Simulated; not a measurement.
# TeP: what a guessed cell relaxes into

Aim: relax a trial structure of TeP and see where it ends.

Computed with an electronic-structure code (DFT PBE, scalar-relativistic, plane waves, PAW, unless a step's input says otherwise).

1 further run of the same task is left out (it didn't finish).

### 1 Starting point

Symmetry: P6/mmm, No. 191, hexagonal system. The conventional cell has a = 3.515 Å, b = 3.515 Å, c = 5.637 Å, α = 90.00°, β = 90.00°, γ = 120.00°. Te (site symmetry 6/mmm) is surrounded by 2 P at 2.82 Å. P (site symmetry 6/mmm) has 2 Te at 2.82 Å as nearest neighbours.

Coordinates:

```cif
data_structure
_symmetry_space_group_name_H-M 'P 1'
_symmetry_Int_Tables_number 1
_cell_length_a 3.5154
_cell_length_b 3.5154
_cell_length_c 5.6373
_cell_angle_alpha 90.000
_cell_angle_beta 90.000
_cell_angle_gamma 120.000
_cell_volume 60.33
loop_
_atom_site_label
_atom_site_type_symbol
_atom_site_fract_x
_atom_site_fract_y
_atom_site_fract_z
_atom_site_occupancy
Te1 Te 0.00000 0.00000 0.50000 1
P1 P 0.00000 0.00000 0.00000 1
```

A structure generator made this guess: random cell by space group and Wyckoff sites (P6/mmm, No. 191). The dimensions are guesses.

### 2 The guess as it stands, on a coarse mesh

input.yaml

```yaml
crystal:
  lattice:
    - [3.51536414, 0.0, 0.0]
    - [-1.75768207, 3.04439465, 0.0]
    - [0.0, 0.0, 5.63731365]
  atoms:
    - { symbol: Te, position: [0.0, 0.0, 0.5] }
    - { symbol: P, position: [0.0, 0.0, 0.0] }
basis:
  ecutwfc: 420
kpoints:
  mp_grid: { grid: [6, 6, 4] }
hamiltonian:
  xc: pbe
scf:
  occupations: { method: gaussian, width: 0.1 }
  lower_state_search: "off"
output:
  forces: true
  stress: true
  eigenvalues: true
```

Run with:

```bash
$ dft run input.yaml --threads 1 --pin off --max-ram 2560MiB --backend cpu --events-out ev --progress --plain --runs-dir out
```

Standard output (excerpt; [...] marks lines left out):

```text
[...]
SCF converged after 6 iterations
Free energy (F): -7733.729644 eV
[...]
E sigma→0 (E₀):  -7733.723996 eV
Entropy (-TS):   -0.011297 eV (-5.648 meV/atom)
Fermi energy:    6.296987 eV
[...]
--- Forces (eV/Å), atoms counted from 1 ---
  atom   1  Te     0.00000000     0.00000000     0.00000000
  atom   2  P     -0.00000000    -0.00000000     0.00000000
[...]
--- Stress (GPa, compression-positive) ---
       -7.951539       0.000000       0.000000
       -0.000000      -7.951539      -0.000000
        0.000000      -0.000000      -7.550733
  P = ⅓ Tr σ = -7.8179 GPa (-78.179 kbar)
--- Band table (eV; the first three rows and the last of 21) ---
  k-point 0: bands = ["-30.9059", "-30.8831", "-30.8831", "-30.8599", "-30.8599", "-6.4408", "-2.8730", "0.9873", "7.3891", "7.3891", "9.4019", "9.4019", "10.6601", "12.4139", "15.3632"]
[...]
```

It took 1 s on 1 thread of Arm Neoverse V2, shared host; peak memory 0.29 GiB.

From the probe: pressure -7.8 GPa, largest force 0.00 eV/Å, gap on this mesh none (metal). A cheap, loose relaxation comes first.

### 3 A loose first relaxation

Edit input.yaml of step 2 so:

```diff
@@ -21 +21,6 @@
   eigenvalues: true
+relax:
+  adjacent_minimum: "off"
+  f_tol: 0.04
+  max_steps: 70
+  cell: { stress_tol: 0.4 }
```

Run with:

```bash
$ dft run input.yaml --threads 1 --pin off --max-ram 2560MiB --backend cpu --events-out ev --progress --plain --runs-dir out
```

Standard output:

```text
Warning: RAYON_NUM_THREADS=1 ignored (pool sized by the plan → 1); use --threads N
Engine: dft, aarch64-unknown-linux-gnu
Pseudopotentials: kind: paw
Pseudopotential: Te, paw, valence charge 16, recommended cutoff 420 eV (normal), Te.paw
Pseudopotential: P, paw, valence charge 5, recommended cutoff 420 eV (normal), P.paw
Functional definition: PBE
  parameter kappa = 0.804
  parameter beta = 0.06672455060314922
  exchange = pbe_x(kappa = kappa, mu = beta*pi^2/3)
  correlation = pbe_c(beta = beta)
Crystal: 2 atoms, lattice volume = 60.331 Å³
Basis set: ecut = 420 eV, 1165 PW (Γ), exchange–correlation on 48×48×80 points (8 copies of the dense FFT grid, shifted against one another)
Bands: 15, of which v1, the nominal top of the filled ones, is band 11 counted from 1 (10 counted from 0)
Symmetry: 24 space group operations
Space group: P6/mmm (ITA 191), of the structure as read, at distance tolerance 3.9e-5 Å
k-points: 21 of 144
Non-local potential: Te, projectors of the file, l = 0: 2, l = 1: 2, l = 2: 2, l = 3: 2
Non-local potential: P, projectors of the file, l = 0: 2, l = 1: 2, l = 2: 2
PAW form: soft (Blöchl's): semilocal exchange-correlation on the pseudo side does not see the compensation charge
PAW one-centre angular grid: Te, 590 points (default); XC on 64 Gauss nodes
PAW one-centre angular grid: P, 110 points (default); XC on 64 Gauss nodes
Initial density: superposition of atomic densities (neutral atoms: chi_scale 0, normalization atom), corrected by the library's trained network
Initial wavefunctions: pseudopotential atomic-orbital guess
Functional: x = pbe(κ = 0.804, μ = 0.2195149727645171), c = pbe(β = 0.06672455060314922)
SCF iter   1: F=—  HF=-7733.730882 eV  |F-HF|=—  |Δ(HF+E_count)|=         —  Δρ=1.28e-3  dr2=2.43e-3  ethr=1.77e-3  ⟨swp⟩=6.3  Hψ=1863  notcnv=0
preconditioner: auto → Kerker (q_TF=auto, 2.288 Å⁻¹)  [metal: Δε(μ)=0.086 eV  Ē_g=8.998 eV  σ=0.100 eV  W_gap=0.44  n_scr=10 (ndim 8)  ℏωp=15.9 eV  f_vac=0.000  D(μ)=2.21/eV (n_scr^D=22)]
SCF iter   2: F=—  HF=-7733.729646 eV  |F-HF|=—  |Δ(HF+E_count)|=   1.24e-3  Δρ=9.03e-4  dr2=1.29e-3  ethr=1.16e-5  ⟨swp⟩=2.3  Hψ=714  notcnv=0
SCF iter   3: F=—  HF=-7733.729679 eV  |F-HF|=—  |Δ(HF+E_count)|=   3.32e-5  Δρ=2.64e-4  dr2=3.50e-5  ethr=6.14e-6  ⟨swp⟩=2.3  Hψ=527  notcnv=0
SCF iter   4: F=—  HF=-7733.729650 eV  |F-HF|=—  |Δ(HF+E_count)|=   2.90e-5  Δρ=1.40e-4  dr2=1.24e-5  ethr=1.67e-7  ⟨swp⟩=2.1  Hψ=509  notcnv=0
SCF iter   5: F=—  HF=-7733.729644 eV  |F-HF|=—  |Δ(HF+E_count)|=   6.02e-6  Δρ=3.56e-5  dr2=1.18e-6  ethr=5.90e-8  ⟨swp⟩=2.4  Hψ=517  notcnv=0
SCF iter   6: F=-7733.729644 eV  HF=-7733.729644 eV  |F-HF|=1.37e-8  |Δ(HF+E_count)|=   2.76e-7  Δρ=8.15e-6  dr2=4.65e-8  ethr=4.76e-10  ⟨swp⟩=5.8  Hψ=1847  notcnv=0
SCF 1 converged in 6 iterations: F = -7733.729644 eV  dr2 = 4.65e-8
relax step   1: F+E_penalty+E_count = -7733.72964419 eV  Δ(F+E_penalty+E_count) = +0.000e0 eV  max|allowed force component| = 1.685e-29 eV/Å  Δτ_max = 0.0000 Å  P = -7.818 GPa  Ω = 60.331 Å³  (6 SCF iters, dr2 threshold 1.00e-7 eV, accepted)
Crystal: 2 atoms, lattice volume = 52.943 Å³
Basis set: ecut = 420 eV, 1039 PW (Γ), exchange–correlation on 48×48×80 points (8 copies of the dense FFT grid, shifted against one another)
Initial density: handed on by an earlier stage of this run
Initial wavefunctions: those handed on with the density
iter 1 solved again at ethr=1.14e-4 eV; its pass at ethr=3.10e-3 eV (dr2=2.39e-2 eV) is discarded
SCF iter   1: F=—  HF=-7734.034317 eV  |F-HF|=—  |Δ(HF+E_count)|=         —  Δρ=3.38e-3  dr2=2.38e-2  ethr=1.14e-4  ⟨swp⟩=1.9  Hψ=2341  notcnv=0
preconditioner: auto → Kerker (q_TF=auto, 2.339 Å⁻¹)  [metal: Δε(μ)=0.014 eV  Ē_g=9.488 eV  σ=0.100 eV  W_gap=0.08  n_scr=10 (ndim 8)  ℏωp=16.9 eV  f_vac=0.000  D(μ)=1.97/eV (n_scr^D=22)]
SCF iter   2: F=—  HF=-7734.032489 eV  |F-HF|=—  |Δ(HF+E_count)|=   1.83e-3  Δρ=2.12e-3  dr2=9.00e-3  ethr=1.13e-4  ⟨swp⟩=1.0  Hψ=315  notcnv=0
SCF iter   3: F=—  HF=-7734.031538 eV  |F-HF|=—  |Δ(HF+E_count)|=   9.50e-4  Δρ=3.00e-4  dr2=5.79e-5  ethr=4.28e-5  ⟨swp⟩=1.0  Hψ=315  notcnv=0
SCF iter   4: F=—  HF=-7734.031581 eV  |F-HF|=—  |Δ(HF+E_count)|=   4.30e-5  Δρ=9.35e-5  dr2=8.84e-6  ethr=2.76e-7  ⟨swp⟩=2.5  Hψ=461  notcnv=0
SCF iter   5: F=—  HF=-7734.031582 eV  |F-HF|=—  |Δ(HF+E_count)|=   7.12e-7  Δρ=2.89e-5  dr2=7.67e-7  ethr=4.21e-8  ⟨swp⟩=2.4  Hψ=537  notcnv=0
SCF iter   6: F=-7734.031582 eV  HF=-7734.031582 eV  |F-HF|=1.19e-8  |Δ(HF+E_count)|=   1.25e-7  Δρ=7.64e-6  dr2=4.12e-8  ethr=9.52e-10  ⟨swp⟩=8.1  Hψ=1658  notcnv=0
SCF 2 converged in 6 iterations: F = -7734.031582 eV  dr2 = 4.12e-8
relax step   2: F+E_penalty+E_count = -7734.03158216 eV  Δ(F+E_penalty+E_count) = -3.019e-1 eV  max|allowed force component| = 6.112e-32 eV/Å  Δτ_max = 0.0000 Å  P = -4.484 GPa  Ω = 52.943 Å³  energy of the carried Pulay correction = +9.205e-4 eV  (6 SCF iters, dr2 threshold 2.00e-7 eV, accepted)
Crystal: 2 atoms, lattice volume = 46.897 Å³
Basis set: ecut = 420 eV, 905 PW (Γ), exchange–correlation on 48×48×80 points (8 copies of the dense FFT grid, shifted against one another)
iter 1 solved again at ethr=1.51e-4 eV; its pass at ethr=3.10e-3 eV (dr2=3.17e-2 eV) is discarded
SCF iter   1: F=—  HF=-7734.122828 eV  |F-HF|=—  |Δ(HF+E_count)|=         —  Δρ=3.93e-3  dr2=3.16e-2  ethr=1.51e-4  ⟨swp⟩=1.7  Hψ=2396  notcnv=0
preconditioner: auto → none  [insulator: Δε(μ)=0.227 eV  Ē_g=10.005 eV  σ=0.100 eV  W_gap=0.52  n_scr=10 (ndim 8)  ℏωp=18.0 eV  f_vac=0.000  D(μ)=3.30/eV (n_scr^D=36)  ε∞_Penn≈4.2]
SCF iter   2: F=—  HF=-7734.119316 eV  |F-HF|=—  |Δ(HF+E_count)|=   3.51e-3  Δρ=1.36e-3  dr2=1.53e-3  ethr=1.50e-4  ⟨swp⟩=1.1  Hψ=317  notcnv=0
SCF iter   3: F=—  HF=-7734.119263 eV  |F-HF|=—  |Δ(HF+E_count)|=   5.36e-5  Δρ=4.65e-4  dr2=1.35e-4  ethr=7.28e-6  ⟨swp⟩=1.5  Hψ=336  notcnv=0
SCF iter   4: F=—  HF=-7734.119286 eV  |F-HF|=—  |Δ(HF+E_count)|=   2.33e-5  Δρ=5.22e-5  dr2=6.09e-7  ethr=6.45e-7  ⟨swp⟩=2.0  Hψ=389  notcnv=0
iter 5 did not close the SCF: its close was put off for the readings that it lacked (scf_convergence_deferred on its scf_iter line)
SCF iter   5: F=-7734.119287 eV  HF=-7734.119287 eV  |F-HF|=1.43e-8  |Δ(HF+E_count)|=   1.12e-6  Δρ=1.19e-5  dr2=7.89e-8  ethr=2.90e-9  ⟨swp⟩=3.1  Hψ=616  notcnv=0
SCF iter   6: F=-7734.119287 eV  HF=-7734.119287 eV  |F-HF|=6.29e-10  |Δ(HF+E_count)|=   3.47e-8  Δρ=2.95e-6  dr2=4.45e-9  ethr=3.75e-10  ⟨swp⟩=4.4  Hψ=1658  notcnv=0
SCF 3 converged in 6 iterations: F = -7734.119287 eV  dr2 = 4.45e-9
relax step   3: F+E_penalty+E_count = -7734.11928711 eV  Δ(F+E_penalty+E_count) = -8.770e-2 eV  max|allowed force component| = 4.109e-33 eV/Å  Δτ_max = 0.0000 Å  P = +1.222 GPa  Ω = 46.897 Å³  energy of the carried Pulay correction = +1.767e-3 eV  (6 SCF iters, dr2 threshold 2.00e-7 eV, accepted)
Crystal: 2 atoms, lattice volume = 47.830 Å³
Basis set: ecut = 420 eV, 931 PW (Γ), exchange–correlation on 48×48×80 points (8 copies of the dense FFT grid, shifted against one another)
iter 1 solved again at ethr=1.12e-5 eV; its pass at ethr=3.10e-3 eV (dr2=2.35e-3 eV) is discarded
SCF iter   1: F=—  HF=-7734.123823 eV  |F-HF|=—  |Δ(HF+E_count)|=         —  Δρ=1.22e-3  dr2=2.43e-3  ethr=1.12e-5  ⟨swp⟩=1.9  Hψ=2237  notcnv=0
preconditioner: auto → Kerker (q_TF=auto, 2.379 Å⁻¹)  [metal: Δε(μ)=0.057 eV  Ē_g=9.905 eV  σ=0.100 eV  W_gap=0.31  n_scr=10 (ndim 8)  ℏωp=17.8 eV  f_vac=0.000  D(μ)=3.47/eV (n_scr^D=36)]
SCF iter   2: F=—  HF=-7734.123627 eV  |F-HF|=—  |Δ(HF+E_count)|=   1.96e-4  Δρ=7.44e-4  dr2=9.27e-4  ethr=1.12e-5  ⟨swp⟩=1.0  Hψ=316  notcnv=0
SCF iter   3: F=—  HF=-7734.123518 eV  |F-HF|=—  |Δ(HF+E_count)|=   1.09e-4  Δρ=8.55e-5  dr2=3.94e-6  ethr=4.41e-6  ⟨swp⟩=1.1  Hψ=318  notcnv=0
SCF iter   4: F=—  HF=-7734.123521 eV  |F-HF|=—  |Δ(HF+E_count)|=   2.86e-6  Δρ=1.85e-5  dr2=2.47e-7  ethr=1.88e-8  ⟨swp⟩=2.2  Hψ=451  notcnv=0
iter 5 did not close the SCF: its close was put off for the readings that it lacked (scf_convergence_deferred on its scf_iter line)
SCF iter   5: F=-7734.123521 eV  HF=-7734.123521 eV  |F-HF|=6.16e-9  |Δ(HF+E_count)|=   7.62e-8  Δρ=5.32e-6  dr2=1.58e-8  ethr=1.18e-9  ⟨swp⟩=2.2  Hψ=396  notcnv=0
SCF iter   6: F=-7734.123521 eV  HF=-7734.123521 eV  |F-HF|=3.82e-11  |Δ(HF+E_count)|=   8.88e-9  Δρ=1.13e-6  dr2=9.00e-10  ethr=7.51e-11  ⟨swp⟩=4.1  Hψ=1503  notcnv=0
SCF 4 converged in 6 iterations: F = -7734.123521 eV  dr2 = 9.00e-10
relax step   4: F+E_penalty+E_count = -7734.12352100 eV  Δ(F+E_penalty+E_count) = -4.234e-3 eV  max|allowed force component| = 1.669e-32 eV/Å  Δτ_max = 0.0000 Å  P = +0.136 GPa  Ω = 47.830 Å³  energy of the carried Pulay correction = +1.629e-3 eV  (6 SCF iters, dr2 threshold 2.00e-7 eV, accepted)
Crystal: 2 atoms, lattice volume = 47.881 Å³
Basis set: ecut = 420 eV, 919 PW (Γ), exchange–correlation on 48×48×80 points (8 copies of the dense FFT grid, shifted against one another)
iter 1 solved again at ethr=1.76e-5 eV; its pass at ethr=3.10e-3 eV (dr2=3.70e-3 eV) is discarded
SCF iter   1: F=—  HF=-7734.126897 eV  |F-HF|=—  |Δ(HF+E_count)|=         —  Δρ=2.09e-3  dr2=3.29e-3  ethr=1.76e-5  ⟨swp⟩=2.0  Hψ=2185  notcnv=0
preconditioner: auto → Kerker (q_TF=auto, 2.378 Å⁻¹)  [metal: Δε(μ)=0.021 eV  Ē_g=9.863 eV  σ=0.100 eV  W_gap=0.12  n_scr=10 (ndim 8)  ℏωp=17.8 eV  f_vac=0.000  D(μ)=3.62/eV (n_scr^D=36)]
SCF iter   2: F=—  HF=-7734.126457 eV  |F-HF|=—  |Δ(HF+E_count)|=   4.40e-4  Δρ=1.12e-3  dr2=1.06e-3  ethr=1.57e-5  ⟨swp⟩=1.0  Hψ=316  notcnv=0
SCF iter   3: F=—  HF=-7734.126280 eV  |F-HF|=—  |Δ(HF+E_count)|=   1.77e-4  Δρ=1.42e-4  dr2=2.18e-5  ethr=5.06e-6  ⟨swp⟩=1.4  Hψ=333  notcnv=0
SCF iter   4: F=—  HF=-7734.126278 eV  |F-HF|=—  |Δ(HF+E_count)|=   2.15e-6  Δρ=2.34e-5  dr2=2.72e-7  ethr=1.04e-7  ⟨swp⟩=2.0  Hψ=435  notcnv=0
iter 5 did not close the SCF: its close was put off for the readings that it lacked (scf_convergence_deferred on its scf_iter line)
SCF iter   5: F=-7734.126278 eV  HF=-7734.126278 eV  |F-HF|=1.34e-8  |Δ(HF+E_count)|=   1.39e-8  Δρ=7.98e-6  dr2=1.96e-8  ethr=1.30e-9  ⟨swp⟩=2.2  Hψ=544  notcnv=0
SCF iter   6: F=-7734.126278 eV  HF=-7734.126278 eV  |F-HF|=2.76e-10  |Δ(HF+E_count)|=   1.55e-8  Δρ=1.93e-6  dr2=1.83e-9  ethr=9.34e-11  ⟨swp⟩=4.4  Hψ=1550  notcnv=0
SCF 5 converged in 6 iterations: F = -7734.126278 eV  dr2 = 1.83e-9
relax step   5: F+E_penalty+E_count = -7734.12627765 eV  Δ(F+E_penalty+E_count) = -2.757e-3 eV  max|allowed force component| = 1.798e-33 eV/Å  Δτ_max = 0.0000 Å  P = +0.326 GPa  Ω = 47.881 Å³  energy of the carried Pulay correction = +1.620e-3 eV  (6 SCF iters, dr2 threshold 2.00e-7 eV, accepted)
Crystal: 2 atoms, lattice volume = 48.281 Å³
iter 1 solved again at ethr=2.34e-5 eV; its pass at ethr=3.10e-3 eV (dr2=4.92e-3 eV) is discarded
SCF iter   1: F=—  HF=-7734.127844 eV  |F-HF|=—  |Δ(HF+E_count)|=         —  Δρ=2.08e-3  dr2=4.86e-3  ethr=2.34e-5  ⟨swp⟩=1.8  Hψ=2153  notcnv=0
preconditioner: auto → Kerker (q_TF=auto, 2.375 Å⁻¹)  [metal: Δε(μ)=0.012 eV  Ē_g=9.815 eV  σ=0.100 eV  W_gap=0.07  n_scr=10 (ndim 8)  ℏωp=17.7 eV  f_vac=0.000  D(μ)=3.19/eV (n_scr^D=36)]
SCF iter   2: F=—  HF=-7734.127317 eV  |F-HF|=—  |Δ(HF+E_count)|=   5.27e-4  Δρ=1.16e-3  dr2=1.72e-3  ethr=2.32e-5  ⟨swp⟩=1.1  Hψ=317  notcnv=0
SCF iter   3: F=—  HF=-7734.127069 eV  |F-HF|=—  |Δ(HF+E_count)|=   2.48e-4  Δρ=1.67e-4  dr2=2.69e-5  ethr=8.18e-6  ⟨swp⟩=1.5  Hψ=330  notcnv=0
SCF iter   4: F=—  HF=-7734.127062 eV  |F-HF|=—  |Δ(HF+E_count)|=   7.30e-6  Δρ=2.89e-5  dr2=4.36e-7  ethr=1.28e-7  ⟨swp⟩=2.0  Hψ=427  notcnv=0
iter 5 did not close the SCF: its close was put off for the readings that it lacked (scf_convergence_deferred on its scf_iter line)
SCF iter   5: F=-7734.127062 eV  HF=-7734.127062 eV  |F-HF|=1.50e-8  |Δ(HF+E_count)|=   3.09e-8  Δρ=9.11e-6  dr2=2.55e-8  ethr=2.08e-9  ⟨swp⟩=2.9  Hψ=570  notcnv=0
SCF iter   6: F=-7734.127062 eV  HF=-7734.127062 eV  |F-HF|=1.04e-9  |Δ(HF+E_count)|=   2.02e-8  Δρ=2.21e-6  dr2=2.69e-9  ethr=1.22e-10  ⟨swp⟩=4.1  Hψ=1482  notcnv=0
SCF 6 converged in 6 iterations: F = -7734.127062 eV  dr2 = 2.69e-9
relax step   6: F+E_penalty+E_count = -7734.12706169 eV  Δ(F+E_penalty+E_count) = -7.840e-4 eV  max|allowed force component| = 2.260e-32 eV/Å  Δτ_max = 0.0000 Å  P = +0.058 GPa  Ω = 48.281 Å³  energy of the carried Pulay correction = +1.561e-3 eV  (6 SCF iters, dr2 threshold 2.00e-7 eV, accepted)
Initial wavefunctions: pseudopotential atomic-orbital guess (no wavefunctions were taken with the density)
iter 1 solved again at ethr=1.44e-7 eV; its pass at ethr=3.10e-3 eV (dr2=3.02e-5 eV) is discarded
SCF iter   1: F=—  HF=-7734.125965 eV  |F-HF|=—  |Δ(HF+E_count)|=         —  Δρ=1.29e-4  dr2=9.95e-7  ethr=1.44e-7  ⟨swp⟩=3.8  Hψ=2735  notcnv=0
preconditioner: auto → Kerker (q_TF=auto, 2.375 Å⁻¹)  [metal: Δε(μ)=0.033 eV  Ē_g=9.816 eV  σ=0.100 eV  W_gap=0.18  n_scr=10 (ndim 8)  ℏωp=17.7 eV  f_vac=0.000  D(μ)=3.46/eV (n_scr^D=36)]
SCF iter   2: F=—  HF=-7734.125963 eV  |F-HF|=—  |Δ(HF+E_count)|=   2.85e-6  Δρ=6.58e-5  dr2=2.71e-7  ethr=4.74e-9  ⟨swp⟩=2.1  Hψ=496  notcnv=0
SCF iter   3: F=—  HF=-7734.125964 eV  |F-HF|=—  |Δ(HF+E_count)|=   1.07e-6  Δρ=1.34e-5  dr2=2.33e-8  ethr=1.29e-9  ⟨swp⟩=2.0  Hψ=526  notcnv=0
SCF iter   4: F=—  HF=-7734.125964 eV  |F-HF|=—  |Δ(HF+E_count)|=   3.49e-8  Δρ=1.72e-6  dr2=3.32e-9  ethr=1.11e-10  ⟨swp⟩=2.0  Hψ=427  notcnv=0
iter 5 did not close the SCF: its close was put off for the readings that it lacked (scf_convergence_deferred on its scf_iter line)
SCF iter   5: F=-7734.125964 eV  HF=-7734.125964 eV  |F-HF|=1.13e-10  |Δ(HF+E_count)|=  3.29e-10  Δρ=2.92e-7  dr2=1.42e-10  ethr=1.58e-11  ⟨swp⟩=1.3  Hψ=327  notcnv=0
SCF iter   6: F=-7734.125964 eV  HF=-7734.125964 eV  |F-HF|=4.55e-12  |Δ(HF+E_count)|=  9.09e-12  Δρ=4.62e-8  dr2=1.21e-12  ethr=1.00e-12  ⟨swp⟩=4.4  Hψ=1331  notcnv=0
SCF 7 converged in 6 iterations: F = -7734.125964 eV  dr2 = 1.21e-12
relax step   7: F+E_penalty+E_count = -7734.12596371 eV  Δ(F+E_penalty+E_count) = +1.098e-3 eV  max|allowed force component| = 1.952e-32 eV/Å  Δτ_max = 0.0000 Å  P = +0.047 GPa  Ω = 48.281 Å³  stress off target by 6.42e-2 GPa  SCF on the basis re-selected at this cell (its energy is not comparable with the rows above)  (6 SCF iters)
basis re-selected at this cell: Δ(F+E_penalty+E_count) = +1.098e-3 eV, ΔP = -0.011 GPa vs the last step (what re-selecting the basis moved, of the pressure what is left beyond the Pulay correction that the steps carried, after the strain that the cell walked since its last selection, with what the two solves' SCF thresholds leave and, on support functions, any second-order correction that the steps lacked; it is no measure of the basis error at this ecutwfc). This SCF's stress stands 6.42e-2 GPa from its target on what of the cell is left free (relax.cell.stress_tol is 4.00e-1 GPa) and its largest allowed force component is 1.95e-32 eV/Å (relax.f_tol is 4.00e-2 eV/Å): within both
SCF converged after 6 iterations
Free energy (F): -7734.125964 eV
Harris-Foulkes:  -7734.125964 eV  (|F-HF|=4.55e-12)
Internal energy: -7734.108661 eV  (E = F + TS)
E sigma→0 (E₀):  -7734.117312 eV
Entropy (-TS):   -0.017303 eV (-8.651 meV/atom)
Fermi energy:    9.521134 eV
--- Per-component energies (eV) ---
  E_band       = -239.217760
  E_kinetic    = 246.553147
  E_local      = -1483.435499  (includes V_loc(G=0)·N_el)
  E_nonlocal   = -276.733559
  E_hartree    = 911.762549
  E_xc         = -183.805061
  E_vxc        = -162.388588  (∫ρ·V_xc dr)
  E_paw        = -5231.179324  (= ΣΔE_a)
  E_vpaw       = -386.738137  (= ΣTr[D̂ρ^β])
  E_aug_tail   = -0.000180  (compensation charges beyond the density's cutoff)
  E_ewald      = -1717.270734
  E_smearing   = -0.017303  (= −TS)
  E_closure    = 0.000000  (closes the sum)
  Σ components = -7734.125964   (vs F -7734.125964, Δ=0.00e0)
--- Forces (eV/Å), atoms counted from 1 ---
  atom   1  Te     0.00000000    -0.00000000     0.00000000
  atom   2  P      0.00000000    -0.00000000     0.00000000
  max |Σ_I F_I| component: 4.31e-32 eV/Å
--- Stress (GPa, compression-positive) ---
        0.064229       0.000000      -0.000000
        0.000000       0.064229      -0.000000
       -0.000000      -0.000000       0.013162
  P = ⅓ Tr σ = 0.0472 GPa (0.472 kbar)
--- Band table (eV; the first three rows and the last of 21) ---
  k-point 0: bands = ["-28.0790", "-28.0790", "-28.0593", "-28.0241", "-28.0241", "-4.9307", "-0.8866", "2.8540", "11.8329", "11.8329", "13.2565", "14.1068", "14.1068", "16.5473", "19.2599"]
  k-point 1: bands = ["-28.0790", "-28.0790", "-28.0592", "-28.0241", "-28.0241", "-4.7606", "-1.6579", "4.3166", "10.7807", "12.0515", "12.0515", "13.6867", "13.6867", "17.3843", "19.4918"]
  k-point 2: bands = ["-28.0790", "-28.0790", "-28.0591", "-28.0241", "-28.0241", "-4.5366", "-2.2980", "6.9893", "7.5824", "12.4498", "12.4498", "13.1077", "13.1077", "17.8102", "19.4035"]
  k-point 20: bands = ["-28.0446", "-28.0446", "-28.0419", "-28.0419", "-28.0192", "-0.8152", "0.4576", "5.0048", "5.0048", "6.7603", "6.7603", "9.9810", "9.9917", "17.1991", "17.1991"]
--- Relaxed structure (6 steps of the walk, 6 accepted, 1 SCFs on fresh bases) ---
  F+E_penalty+E_count = -7734.12596371 eV   max|allowed force component| = 1.952e-32 eV/Å   (the final SCF, on the basis selected at the relaxed cell)
  cell:  # Å, volume = 48.2810 Å³
    - [3.176197951940372, 1.3924846810908783e-32, 7.557407681300916e-18]
    - [-1.588098975970186, 2.7506681138284677, -3.7787038406504455e-18]
    - [1.2119221729321607e-17, 2.141321646586599e-32, 5.526246385687434]
  atoms:
    - { symbol: Te, position: [-7.703719777548943e-34, 6.177881574959687e-37, 0.49999999999999994] }
    - { symbol: P, position: [5.852787533308786e-34, -6.177881574957384e-37, -1.4836824602749686e-67] }
```

Wall time 7.4 s (1 thread of Arm Neoverse V2, shared host); peak memory 0.31 GiB.

Step by step:

| step | E - E(step 1) (eV/cell) | largest force component (eV/Å) | pressure (GPa) | volume (Å³) |
| --- | --- | --- | --- | --- |
| 1 | 0.0000 | 0.0000 | -7.82 | 60.33 |
| 2 | -0.3019 | 0.0000 | -4.48 | 52.94 |
| 3 | -0.3896 | 0.0000 | 1.22 | 46.90 |
| 4 | -0.3939 | 0.0000 | 0.14 | 47.83 |
| 5 | -0.3966 | 0.0000 | 0.33 | 47.88 |
| 6 | -0.3974 | 0.0000 | 0.06 | 48.28 |
| 7 | -0.3963 | 0.0000 | 0.05 | 48.28 |

Step 1 is the start. Step 7 repeats the geometry before it on a plane-wave basis chosen anew for that cell, so its energy need not be comparable with the rows above.

|  | before | after | change |
| --- | --- | --- | --- |
| a (Å) | 3.515 | 3.176 | -9.6 % |
| b (Å) | 3.515 | 3.176 | -9.6 % |
| c (Å) | 5.637 | 5.526 | -2.0 % |
| volume (Å³/atom) | 30.17 | 24.14 | -20.0 % |
| shortest distance (Å) | 2.819 | 2.763 | -2.0 % |
| space group (0.01 Å) | P6/mmm | P6/mmm | same |

Forces and stress were held to the start's 24 operations: a distortion of lower symmetry was not tested.

(Part 1 of 2 ends here.)
